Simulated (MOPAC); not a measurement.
# PM6-D3 run of CH4FNbOS (SMILES [CH3][Nb]([OH])([F])=[S])

What is the adiabatic ionisation energy of CH4FNbOS at PM6-D3? 

The calculation is run with MOPAC 23.2.5.

## (1) The molecule

CH4FNbOS has 9 atoms, charge 0, and is taken as a singlet. SMILES: `[CH3][Nb]([OH])([F])=[S]`. All atoms were displaced at random from a relaxed shape. The run starts from this shape.

Bond lengths: C1–Nb2 2.113 Å, Nb2–O3 1.873 Å, Nb2–F4 1.855 Å, Nb2–S5 2.143 Å, C1–H6 1.091 Å, C1–H7 1.106 Å, C1–H8 1.108 Å, O3–H9 0.941 Å. Some angles: C1–Nb2–O3 106.3°, C1–Nb2–F4 107.8°, C1–Nb2–S5 104.1°, O3–Nb2–F4 114.6°, O3–Nb2–S5 111.0°, F4–Nb2–S5 112.2°, Nb2–C1–H6 113.0°, Nb2–C1–H7 110.8°, Nb2–C1–H8 109.4°, Nb2–O3–H9 131.3°.

## (2) A geometry optimisation at PM6-D3

File job.mop:

```
PM6-D3 EF DISP CYCLES=300 GNORM=0.05 BONDS MULLIK AUX(PRECISION=6) T=10M THREADS=1


C -1.310513 1 0.162225 1 -0.263112 1
Nb 0.781617 1 -0.131851 1 -0.256050 1
O 1.208576 1 -0.824547 1 1.430571 1
F 1.202401 1 -1.246905 1 -1.677864 1
S 1.588363 1 1.838063 1 -0.505392 1
H -1.648709 1 0.834650 1 0.526130 1
H -1.641846 1 0.601878 1 -1.222680 1
H -1.819668 1 -0.811940 1 -0.124787 1
H 1.722366 1 -0.470303 1 2.135136 1
```

Run with:

```
mopac job.mop
```

job.out, shortened:

```text
MOPAC v23.2.5
PM6-D3 CALCULATION RESULTS
[...]
 *  GNORM      - EXIT WHEN GRADIENT NORM DROPS BELOW 0.050
[...]
           Empirical Formula: C H4 O Nb F S  =     9 atoms
      MOLECULAR POINT GROUP   :   C1
[...]
 CYCLE:     1 TIME:   0.008 TIME LEFT: 10.00M  GRAD.:    98.676 HEAT: -139.6640
[...]
 CYCLE:    56 TIME:   0.000 TIME LEFT: 10.00M  GRAD.:     0.041 HEAT: -144.8844
[...]
     SCF FIELD WAS ACHIEVED
[...]
                              SUM =       -144.88436 KCAL/MOL = FINAL HEAT OF FORMATION
          TOTAL ENERGY            =      -1228.93688 EV
          ELECTRONIC ENERGY       =      -3265.65841 EV
          CORE-CORE REPULSION     =       2036.72153 EV
          COSMO AREA              =        154.00 SQUARE ANGSTROMS
          COSMO VOLUME            =        170.68 CUBIC ANGSTROMS
          GRADIENT NORM           =          0.04105          =       0.01368 PER ATOM
          IONIZATION POTENTIAL    =          9.087315 EV
          HOMO LUMO ENERGIES (EV) =         -9.087 -0.398
          NO. OF FILLED LEVELS    =         16
          MOLECULAR WEIGHT        =        176.0068         POINT GROUP:  C1
[...]
                             CARTESIAN COORDINATES
   1    C       -1.406126905     0.209229308    -0.242748670
   2   Nb        0.756660906    -0.165795392    -0.236955314
   3    O        1.241359899    -0.798613167     1.447775577
   4    F        1.326775364    -1.191574759    -1.746775075
   5    S        1.576690302     1.800138531    -0.531868553
   6    H       -1.627176630     0.998112627     0.471461723
   7    H       -1.654578290     0.510162098    -1.260757812
   8    H       -1.873523478    -0.735074427     0.032514383
   9    H        1.732321568    -0.584936406     2.196920974
           Empirical Formula: C H4 O Nb F S  =     9 atoms
      MOLECULAR POINT GROUP   :   C1
[...]
              NET ATOMIC CHARGES AND DIPOLE CONTRIBUTIONS
  ATOM NO.   TYPE          CHARGE      No. of ELECS.   s-Pop       p-Pop       d-Pop
    1          C          -0.600738        4.6007     1.09401     3.50673
    2         Nb           0.905036        4.0950     0.70623     0.51729     2.87145
    3          O          -0.483006        6.4830     1.63430     4.84871
    4          F          -0.351514        7.3515     1.94678     5.40473
    5          S          -0.300501        6.3005     1.92797     4.28476     0.08777
    6          H           0.165250        0.8348     0.83475
    7          H           0.165704        0.8343     0.83430
    8          H           0.156887        0.8431     0.84311
    9          H           0.342880        0.6571     0.65712
 DIPOLE           X         Y         Z       TOTAL
 POINT-CHG.    -1.216    -0.377     3.042     3.298
 HYBRID         0.373    -0.118    -0.362     0.533
 SUM           -0.843    -0.495     2.680     2.853
[...]
 * JOB ENDED NORMALLY *
[...]
```

It took 0.14 s on 1 thread of Intel Xeon 6975P-C (Granite Rapids), shared host.

The path in brief:

```tsv
step	energy from the first frame kept (eV)	largest force (eV/Å)
0	0.0000	2.9186
3	-0.1270	1.6620
6	-0.1988	0.5914
9	-0.2119	0.2183
12	-0.2194	0.1071
15	-0.2233	0.0985
18	-0.2248	0.0419
21	-0.2253	0.0227
24	-0.2258	0.0099
27	-0.2258	0.0077
30	-0.2258	0.0092
33	-0.2259	0.0074
36	-0.2260	0.0106
39	-0.2261	0.0178
42	-0.2262	0.0143
45	-0.2263	0.0185
48	-0.2263	0.0053
51	-0.2263	0.0118
54	-0.2264	0.0020
55	-0.2264	0.0008
```

After the run. Bond lengths: C1–Nb2 2.195 Å, Nb2–O3 1.864 Å, Nb2–F4 1.912 Å, Nb2–S5 2.150 Å, C1–H6 1.087 Å, C1–H7 1.090 Å, C1–H8 1.089 Å, O3–H9 0.921 Å. Some angles: C1–Nb2–O3 108.5°, C1–Nb2–F4 112.5°, C1–Nb2–S5 102.7°, O3–Nb2–F4 117.0°, O3–Nb2–S5 109.6°, F4–Nb2–S5 105.6°, Nb2–C1–H6 108.8°, Nb2–C1–H7 105.9°, Nb2–C1–H8 105.9°, Nb2–O3–H9 142.7°.

## (3) The doublet cation: a geometry optimisation at PM6-D3

File mol.mop:

```
DISP CHARGE=1 GNORM=0.05 CYCLES=300 PM6-D3 AUX(PRECISION=6) T=10M THREADS=1


C     -1.406127 +1     0.209229 +1    -0.242749 +1
Nb     0.756661 +1    -0.165795 +1    -0.236955 +1
O      1.241360 +1    -0.798613 +1     1.447776 +1
F      1.326775 +1    -1.191575 +1    -1.746775 +1
S      1.576690 +1     1.800139 +1    -0.531869 +1
H     -1.627177 +1     0.998113 +1     0.471462 +1
H     -1.654578 +1     0.510162 +1    -1.260758 +1
H     -1.873523 +1    -0.735074 +1     0.032514 +1
H      1.732322 +1    -0.584936 +1     2.196921 +1
```

Run with:

```
mopac mol.mop
```

mol.out:

```text
MOPAC v23.2.5
PM6-D3 CALCULATION RESULTS

 *  PM6-D3     - CORRECT DISPERSION USING D3 METHOD
 *
 *
 *
 *                 CHARGE ON SYSTEM = +1
 *
 *
 *
 *  THREADS=1  - MULTI-THREADING NOT USED
 *  CYCLES=    - DO A MAXIMUM OF 300 STEPS
 *  GNORM      - EXIT WHEN GRADIENT NORM DROPS BELOW 0.050
 *  AUX        - OUTPUT AUXILIARY INFORMATION
 *  DISP       - PRINT DISPERSION AND HYDROGEN BOND ENERGIES
DISP CHARGE=1 GNORM=0.05 CYCLES=300 PM6-D3 AUX(PRECISION=6) T=10M THREADS=1

   ATOM   CHEMICAL          X               Y               Z
  NUMBER   SYMBOL      (ANGSTROMS)     (ANGSTROMS)     (ANGSTROMS)

     1       C         -1.40612700  *   0.20922900  *  -0.24274900  *
     2      Nb          0.75666100  *  -0.16579500  *  -0.23695500  *
     3       O          1.24136000  *  -0.79861300  *   1.44777600  *
     4       F          1.32677500  *  -1.19157500  *  -1.74677500  *
     5       S          1.57669000  *   1.80013900  *  -0.53186900  *
     6       H         -1.62717700  *   0.99811300  *   0.47146200  *
     7       H         -1.65457800  *   0.51016200  *  -1.26075800  *
     8       H         -1.87352300  *  -0.73507400  *   0.03251400  *
     9       H          1.73232200  *  -0.58493600  *   2.19692100  *

          CARTESIAN COORDINATES

    NO.       ATOM           X           Y           Z

     1         C         -1.4061      0.2092     -0.2427
     2        Nb          0.7567     -0.1658     -0.2370
     3         O          1.2414     -0.7986      1.4478
     4         F          1.3268     -1.1916     -1.7468
     5         S          1.5767      1.8001     -0.5319
     6         H         -1.6272      0.9981      0.4715
     7         H         -1.6546      0.5102     -1.2608
     8         H         -1.8735     -0.7351      0.0325
     9         H          1.7323     -0.5849      2.1969

           Empirical Formula: C H4 O Nb F S  =     9 atoms

      MOLECULAR POINT GROUP   :   C1

          UHF CALCULATION, NO. OF ALPHA ELECTRONS =   16
                           NO. OF BETA  ELECTRONS =   15

          Geometry optimization using EF

          DIAGONAL MATRIX USED AS START HESSIAN

 CYCLE:     1 TIME:   0.047 TIME LEFT: 10.00M  GRAD.:   121.851 HEAT:  55.36018
 CYCLE:     2 TIME:   0.008 TIME LEFT: 10.00M  GRAD.:    46.155 HEAT:  51.06383
 CYCLE:     3 TIME:   0.000 TIME LEFT: 10.00M  GRAD.:    45.095 HEAT:  50.57535
 CYCLE:     4 TIME:   0.008 TIME LEFT: 10.00M  GRAD.:    77.382 HEAT:  49.28286
 CYCLE:     5 TIME:   0.008 TIME LEFT: 10.00M  GRAD.:    55.246 HEAT:  48.08030
 CYCLE:     6 TIME:   0.008 TIME LEFT: 10.00M  GRAD.:    40.751 HEAT:  47.32986
 CYCLE:     7 TIME:   0.000 TIME LEFT: 10.00M  GRAD.:    21.847 HEAT:  46.11749
 CYCLE:     8 TIME:   0.000 TIME LEFT: 10.00M  GRAD.:    26.002 HEAT:  45.82605
 CYCLE:     9 TIME:   0.008 TIME LEFT: 10.00M  GRAD.:    26.528 HEAT:  45.60652
 CYCLE:    10 TIME:   0.000 TIME LEFT: 10.00M  GRAD.:    25.781 HEAT:  45.50525
 CYCLE:    11 TIME:   0.000 TIME LEFT: 10.00M  GRAD.:     7.745 HEAT:  45.17887
 CYCLE:    12 TIME:   0.008 TIME LEFT: 10.00M  GRAD.:     5.893 HEAT:  45.07861
 CYCLE:    13 TIME:   0.000 TIME LEFT: 10.00M  GRAD.:     9.369 HEAT:  44.86654
 CYCLE:    14 TIME:   0.000 TIME LEFT: 10.00M  GRAD.:     7.834 HEAT:  44.73125
 CYCLE:    15 TIME:   0.008 TIME LEFT: 10.00M  GRAD.:     4.513 HEAT:  44.66548
 CYCLE:    16 TIME:   0.000 TIME LEFT: 10.00M  GRAD.:     3.508 HEAT:  44.63350
 CYCLE:    17 TIME:   0.000 TIME LEFT: 10.00M  GRAD.:     3.206 HEAT:  44.59108
 CYCLE:    18 TIME:   0.008 TIME LEFT: 10.00M  GRAD.:     2.394 HEAT:  44.55637
 CYCLE:    19 TIME:   0.000 TIME LEFT: 10.00M  GRAD.:     2.394 HEAT:  44.53707
 CYCLE:    20 TIME:   0.000 TIME LEFT: 10.00M  GRAD.:     1.917 HEAT:  44.52710
 CYCLE:    21 TIME:   0.008 TIME LEFT: 10.00M  GRAD.:     1.584 HEAT:  44.51588
 CYCLE:    22 TIME:   0.000 TIME LEFT: 10.00M  GRAD.:     1.292 HEAT:  44.50274
 CYCLE:    23 TIME:   0.008 TIME LEFT: 10.00M  GRAD.:     1.229 HEAT:  44.49165
 CYCLE:    24 TIME:   0.000 TIME LEFT: 10.00M  GRAD.:     1.089 HEAT:  44.48227
 CYCLE:    25 TIME:   0.008 TIME LEFT: 10.00M  GRAD.:     2.154 HEAT:  44.46281
 CYCLE:    26 TIME:   0.000 TIME LEFT: 10.00M  GRAD.:     0.882 HEAT:  44.45772
 CYCLE:    27 TIME:   0.008 TIME LEFT: 10.00M  GRAD.:     0.662 HEAT:  44.45297
 CYCLE:    28 TIME:   0.000 TIME LEFT: 10.00M  GRAD.:     0.827 HEAT:  44.44884
 CYCLE:    29 TIME:   0.008 TIME LEFT: 10.00M  GRAD.:     0.545 HEAT:  44.44565
 CYCLE:    30 TIME:   0.000 TIME LEFT: 10.00M  GRAD.:     0.507 HEAT:  44.44396
 CYCLE:    31 TIME:   0.008 TIME LEFT: 10.00M  GRAD.:     0.353 HEAT:  44.44164
 CYCLE:    32 TIME:   0.000 TIME LEFT: 10.00M  GRAD.:     0.152 HEAT:  44.44059
 CYCLE:    33 TIME:   0.000 TIME LEFT: 10.00M  GRAD.:     0.129 HEAT:  44.44019
 CYCLE:    34 TIME:   0.008 TIME LEFT: 10.00M  GRAD.:     0.128 HEAT:  44.43982
 CYCLE:    35 TIME:   0.000 TIME LEFT: 10.00M  GRAD.:     0.170 HEAT:  44.43891
 CYCLE:    36 TIME:   0.000 TIME LEFT: 10.00M  GRAD.:     0.362 HEAT:  44.43841
 CYCLE:    37 TIME:   0.008 TIME LEFT: 10.00M  GRAD.:     0.163 HEAT:  44.43785
 CYCLE:    38 TIME:   0.000 TIME LEFT: 10.00M  GRAD.:     0.090 HEAT:  44.43738
 CYCLE:    39 TIME:   0.008 TIME LEFT: 10.00M  GRAD.:     0.063 HEAT:  44.43713
 CYCLE:    40 TIME:   0.000 TIME LEFT: 10.00M  GRAD.:     0.059 HEAT:  44.43666
 CYCLE:    41 TIME:   0.000 TIME LEFT: 10.00M  GRAD.:     0.119 HEAT:  44.43635
 CYCLE:    42 TIME:   0.008 TIME LEFT: 10.00M  GRAD.:     0.064 HEAT:  44.43602
 CYCLE:    43 TIME:   0.000 TIME LEFT: 10.00M  GRAD.:     0.066 HEAT:  44.43572
 CYCLE:    44 TIME:   0.000 TIME LEFT: 10.00M  GRAD.:     0.058 HEAT:  44.43557
 CYCLE:    45 TIME:   0.008 TIME LEFT: 10.00M  GRAD.:     0.082 HEAT:  44.43532
 CYCLE:    46 TIME:   0.000 TIME LEFT: 10.00M  GRAD.:     0.050 HEAT:  44.43504
 CYCLE:    47 TIME:   0.000 TIME LEFT: 10.00M  GRAD.:     0.073 HEAT:  44.43496
 CYCLE:    48 TIME:   0.000 TIME LEFT: 10.00M  GRAD.:     0.062 HEAT:  44.43475
 CYCLE:    49 TIME:   0.008 TIME LEFT: 10.00M  GRAD.:     0.990 HEAT:  44.43851
 CYCLE:    50 TIME:   0.000 TIME LEFT: 10.00M  GRAD.:     0.119 HEAT:  44.43372
 CYCLE:    51 TIME:   0.008 TIME LEFT: 10.00M  GRAD.:     0.061 HEAT:  44.43358
 CYCLE:    52 TIME:   0.000 TIME LEFT: 10.00M  GRAD.:     0.191 HEAT:  44.43353
 CYCLE:    53 TIME:   0.008 TIME LEFT: 10.00M  GRAD.:     0.136 HEAT:  44.43346
 CYCLE:    54 TIME:   0.000 TIME LEFT: 10.00M  GRAD.:     0.179 HEAT:  44.43347
 CYCLE:    55 TIME:   0.000 TIME LEFT: 10.00M  GRAD.:     0.063 HEAT:  44.43330
 CYCLE:    56 TIME:   0.008 TIME LEFT: 10.00M  GRAD.:     0.123 HEAT:  44.43323
 CYCLE:    57 TIME:   0.000 TIME LEFT: 10.00M  GRAD.:     0.223 HEAT:  44.43317
 CYCLE:    58 TIME:   0.000 TIME LEFT: 10.00M  GRAD.:     0.208 HEAT:  44.43308
 CYCLE:    59 TIME:   0.008 TIME LEFT: 10.00M  GRAD.:     0.251 HEAT:  44.43327
 CYCLE:    60 TIME:   0.000 TIME LEFT: 10.00M  GRAD.:     0.126 HEAT:  44.43292
 CYCLE:    61 TIME:   0.000 TIME LEFT: 10.00M  GRAD.:     0.051 HEAT:  44.43286
 CYCLE:    62 TIME:   0.008 TIME LEFT: 10.00M  GRAD.:     0.050 HEAT:  44.43284
 CYCLE:    63 TIME:   0.000 TIME LEFT: 10.00M  GRAD.:     0.380 HEAT:  44.43307
 CYCLE:    64 TIME:   0.000 TIME LEFT: 10.00M  GRAD.:     0.054 HEAT:  44.43279
 CYCLE:    65 TIME:   0.000 TIME LEFT: 10.00M  GRAD.:     0.054 HEAT:  44.43276
 CYCLE:    66 TIME:   0.008 TIME LEFT: 10.00M  GRAD.:     0.046 HEAT:  44.43272

     GRADIENT =  0.04640 IS LESS THAN CUTOFF =  0.05000

 -------------------------------------------------------------------------------
 DISP CHARGE=1 GNORM=0.05 CYCLES=300 PM6-D3 AUX(PRECISION=6) T=10M THREADS=1

     GEOMETRY OPTIMISED USING EIGENVECTOR FOLLOWING (EF).
     SCF FIELD WAS ACHIEVED

                              PM6-D3 CALCULATION

          FINAL HEAT OF FORMATION =         44.43270 KCAL/MOL =     185.90643 KJ/MOL

          TOTAL ENERGY            =     -28150.68365 KCAL/MOL = ELECTRONIC ENERGY + CORE-CORE REPULSION
          ENERGY OF ATOMS         =      28196.49340 KCAL/MOL
                              SUM =         45.80975 KCAL/MOL
          DISPERSION ENERGY       =         -1.37084 KCAL/MOL
          H-BOND ENERGY           =         -0.00622 KCAL/MOL
                              SUM =         44.43270 KCAL/MOL = FINAL HEAT OF FORMATION

          TOTAL ENERGY            =      -1220.72918 EV
          ELECTRONIC ENERGY       =      -3258.98541 EV
          CORE-CORE REPULSION     =       2038.25623 EV
          COSMO AREA              =        154.27 SQUARE ANGSTROMS
          COSMO VOLUME            =        171.21 CUBIC ANGSTROMS

          GRADIENT NORM           =          0.04640          =       0.01547 PER ATOM
          IONIZATION POTENTIAL    =         13.993375 EV
          ALPHA SOMO LUMO (EV)    =        -14.069 -5.430
          BETA  SOMO LUMO (EV)    =        -13.993 -6.755
          NO. OF ALPHA ELECTRONS  =         16
          NO. OF BETA  ELECTRONS  =         15
          MOLECULAR WEIGHT        =        176.0068         POINT GROUP:  C1

          MOLECULAR DIMENSIONS (Angstroms)

            Atom       Atom       Distance
            H     9    H     7     4.95195
            H     8    S     5     4.28538
            H     6    F     4     4.00405

          SCF CALCULATIONS        =         69

          WALL-CLOCK TIME         =      0.258 SECONDS
          COMPUTATION TIME        =      0.253 SECONDS

   ATOM   CHEMICAL          X               Y               Z
  NUMBER   SYMBOL      (ANGSTROMS)     (ANGSTROMS)     (ANGSTROMS)

     1       C         -1.37122014  *   0.17115527  *  -0.24041645  *
     2      Nb          0.76561680  *  -0.19638962  *  -0.23536899  *
     3       O          1.25539252  *  -0.63771803  *   1.42917780  *
     4       F          1.26124209  *  -1.22320017  *  -1.73835772  *
     5       S          1.61123012  *   1.88432575  *  -0.53482584  *
     6       H         -1.63522917  *   0.93175448  *   0.49937707  *
     7       H         -1.64085323  *   0.49655968  *  -1.25339976  *
     8       H         -1.86269799  *  -0.78157675  *  -0.00123497  *
     9       H          1.54314439  *  -1.01184496  *   2.22634848  *

                             CARTESIAN COORDINATES

   1    C       -1.371220141     0.171155274    -0.240416454
   2   Nb        0.765616800    -0.196389622    -0.235368988
   3    O        1.255392523    -0.637718033     1.429177805
   4    F        1.261242093    -1.223200166    -1.738357722
   5    S        1.611230125     1.884325745    -0.534825844
   6    H       -1.635229171     0.931754478     0.499377070
   7    H       -1.640853235     0.496559675    -1.253399756
   8    H       -1.862697986    -0.781576746    -0.001234968
   9    H        1.543144393    -1.011844963     2.226348480

           Empirical Formula: C H4 O Nb F S  =     9 atoms

      MOLECULAR POINT GROUP   :   C1

          ALPHA EIGENVALUES
 -44.09673 -35.18634 -33.71715 -28.37704 -24.78711 -20.09390 -19.72134 -19.36228
 -19.04737 -18.42817 -17.86548 -17.61058 -15.66433 -14.71936 -14.35115 -14.06900
  -5.42951  -5.13560  -4.29620  -4.15690  -3.66838  -1.79991   0.05100   0.31929
   0.51125   1.45486   1.91508   1.95988   2.85739   6.25615   6.50621   6.56150
   7.38547   8.39005

           BETA EIGENVALUES
 -44.07729 -35.00664 -28.41722 -26.78610 -24.65823 -20.03918 -19.59016 -19.34280
 -18.91490 -18.34147 -17.85443 -17.59323 -15.48009 -14.86924 -13.99337  -6.75512
  -5.99487  -4.81473  -4.64370  -4.12994  -3.80257  -3.56055  -1.69406   0.23600
   0.35178   0.54143   1.49191   1.91759   1.96166   2.85965   5.39494   5.77337
   5.80358   6.96113

              NET ATOMIC CHARGES AND DIPOLE CONTRIBUTIONS

  ATOM NO.   TYPE          CHARGE      No. of ELECS.   s-Pop       p-Pop       d-Pop
    1          C          -0.610106        4.6101     1.10660     3.50351
    2         Nb           1.185417        3.8146     0.70063     0.43990     2.67406
    3          O          -0.392509        6.3925     1.58949     4.80302
    4          F          -0.293448        7.2934     1.94613     5.34732
    5          S           0.145746        5.8543     1.94008     3.29433     0.61984
    6          H           0.191881        0.8081     0.80812
    7          H           0.191068        0.8089     0.80893
    8          H           0.195516        0.8045     0.80448
    9          H           0.386434        0.6136     0.61357
 DIPOLE           X         Y         Z       TOTAL
 POINT-CHG.    -0.541     1.044     3.567     3.756
 HYBRID         0.508     0.046    -0.532     0.737
 SUM           -0.034     1.090     3.035     3.225

          ATOMIC ORBITAL ELECTRON POPULATIONS

     Atom    s        px        py        pz      x^2-y^2     xz        z^2       yz        xy
    1  C   1.10660   1.16967   1.16783   1.16602
    2 Nb   0.70063   0.17064   0.12411   0.14515   0.74853   0.38840   0.54238   0.48731   0.50745
    3  O   1.58949   1.68821   1.67487   1.43995
    4  F   1.94613   1.86148   1.80545   1.68039
    5  S   1.94008   1.12444   1.24067   0.92922   0.31320   0.01838   0.00191   0.00499   0.28137
    6  H   0.80812
    7  H   0.80893
    8  H   0.80448
    9  H   0.61357

                    (SZ)    =    0.500000
                    (S**2)  =    1.361282

          ATOMIC ORBITAL SPIN POPULATIONS

    Atom   Total    s     px     py     pz   x^2-y^2  xz     z^2    yz     xy
         Atomic
    1  C  0.0023  0.000  0.001  0.001  0.000
    2 Nb  0.0169 -0.011  0.001 -0.007  0.010  0.001  0.004 -0.003  0.027 -0.005
    3  O  0.0483  0.003  0.013  0.027  0.005
    4  F  0.0078  0.000  0.002  0.002  0.004
    5  S  0.9263  0.017  0.523  0.125  0.874 -0.311 -0.018 -0.001 -0.004 -0.279
    6  H  0.0001  0.000
    7  H  0.0002  0.000
    8  H  0.0011  0.001
    9  H -0.0030 -0.003

 *                    *
 * JOB ENDED NORMALLY *
 *                    *

 TOTAL JOB TIME:             0.27 SECONDS

 == MOPAC DONE ==
```

Run time: 0.28 s. Hardware: 1 thread of Intel Xeon 6975P-C (Granite Rapids), shared host.

Steps, from the record of the run:

```tsv
step	energy from the first frame kept (eV)	largest force (eV/Å)
0	0.0000	3.8143
3	-0.2635	2.5696
6	-0.4008	0.4769
9	-0.4274	0.6229
12	-0.4550	0.2036
15	-0.4652	0.0687
18	-0.4693	0.0600
21	-0.4708	0.0303
24	-0.4726	0.0543
27	-0.4732	0.0193
30	-0.4735	0.0095
33	-0.4736	0.0029
36	-0.4736	0.0053
39	-0.4737	0.0012
42	-0.4737	0.0019
45	-0.4738	0.0014
48	-0.4736	0.0299
51	-0.4738	0.0066
54	-0.4738	0.0013
57	-0.4738	0.0063
60	-0.4739	0.0011
63	-0.4739	0.0013
65	-0.4739	0.0014
```

After the run. Bond lengths: C1–Nb2 2.168 Å, Nb2–O3 1.790 Å, Nb2–F4 1.887 Å, Nb2–S5 2.266 Å, C1–H6 1.093 Å, C1–H7 1.098 Å, C1–H8 1.098 Å, O3–H9 0.926 Å. Some angles: C1–Nb2–O3 108.3°, C1–Nb2–F4 110.4°, C1–Nb2–S5 102.2°, O3–Nb2–F4 122.3°, O3–Nb2–S5 104.3°, F4–Nb2–S5 107.2°, Nb2–C1–H6 110.8°, Nb2–C1–H7 107.1°, Nb2–C1–H8 107.1°, Nb2–O3–H9 169.9°.

## (4) Summary of results

At PM6-D3:

```
                                                               quantity            value
                                 run 1, PM6-D3: total energy at the end     -45.16260 Eh
                                           run 1, PM6-D3: dipole moment           2.85 D
                                             run 1, PM6-D3: HOMO energy         -9.09 eV
                                             run 1, PM6-D3: LUMO energy         -0.40 eV
                                           run 1, PM6-D3: HOMO–LUMO gap          8.69 eV
                                       run 1, PM6-D3: dispersion energy     -5.90 kJ/mol
                                       run 1, PM6-D3: heat of formation  -144.9 kcal/mol
                                doublet cation: total energy at the end     -44.86097 Eh
                             doublet cation: HOMO energy (over α and β)        -13.99 eV
                             doublet cation: LUMO energy (over α and β)         -6.75 eV
                                      doublet cation: dispersion energy     -5.74 kJ/mol
                                      doublet cation: heat of formation    44.4 kcal/mol
                                                   doublet cation: ⟨S²⟩            1.361
adiabatic ionisation energy (to the doublet cation, no zero-point term)         8.210 eV
```

The adiabatic ionisation energy (to the doublet cation, no zero-point term) is 8.21 eV (792 kJ/mol). The optimisation (run 1, PM6-D3) took 55 steps and changed the energy by -0.226 eV. Mulliken charges (run 1, PM6-D3) run from -0.80 on C1 to +1.50 on Nb2. ⟨S²⟩ (doublet cation) is 1.36 where a pure doublet has 0.75: the reference is spin-contaminated. The optimisation (doublet cation) took 65 steps and changed the energy by -0.474 eV.
